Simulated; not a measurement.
# CH3BF2O: the cost of one run

The runs use an electronic-structure code, Gaussian basis; the settings change from run to run.

### Step 1. The molecule

An earlier PBE0-D4 in a triple-zeta def2 set relaxation fixed the geometry.

SMILES `FBOCF`, 8 atoms, charge 0, spin multiplicity 1.

Atoms are counted from 1 here; the program's logs count them from 0.

Bond lengths: F1–B2 1.318 Å, B2–O3 1.352 Å, B2–H6 1.196 Å, O3–C4 1.386 Å, C4–F5 1.365 Å, C4–H7 1.095 Å, C4–H8 1.091 Å. Angles: F1–B2–O3 117.3°, F1–B2–H6 120.2°, O3–B2–H6 122.6°, B2–O3–C4 120.6°, O3–C4–F5 109.2°, O3–C4–H7 111.6°, O3–C4–H8 108.2°, F5–C4–H7 107.8°, F5–C4–H8 108.2°, H7–C4–H8 111.8°.

### Step 2. rPW86-PBE/aug-cc-pVTZ

File in.yaml:

```yaml
crystal:
  periodic: [false, false, false]
  atoms:
    - {symbol: F, position_ang: [-1.731741, -1.844925, 0.245478]}
    - {symbol: B, position_ang: [-1.108651, -0.713059, -0.013202]}
    - {symbol: O, position_ang: [0.178276, -0.608961, 0.388337]}
    - {symbol: C, position_ang: [0.917943, 0.526141, 0.096426]}
    - {symbol: F, position_ang: [1.602208, 0.328760, -1.067654]}
    - {symbol: H, position_ang: [-1.684871, 0.178297, -0.564754]}
    - {symbol: H, position_ang: [0.274881, 1.402030, -0.037670]}
    - {symbol: H, position_ang: [1.644155, 0.674515, 0.897240]}
basis:
  gaussian: {orbitals: aug-cc-pVTZ}
hamiltonian: {xc: {name: rPW86-PBE}}
```

Command:

```sh
$ dft run in.yaml --threads 2 --pin off --events-out ev --progress --plain --max-ram 4352MiB
```

What time and memory should one allow on 2 threads of Arm Neoverse N1, shared host?

About 19 s, with a peak of 0.43 GiB.
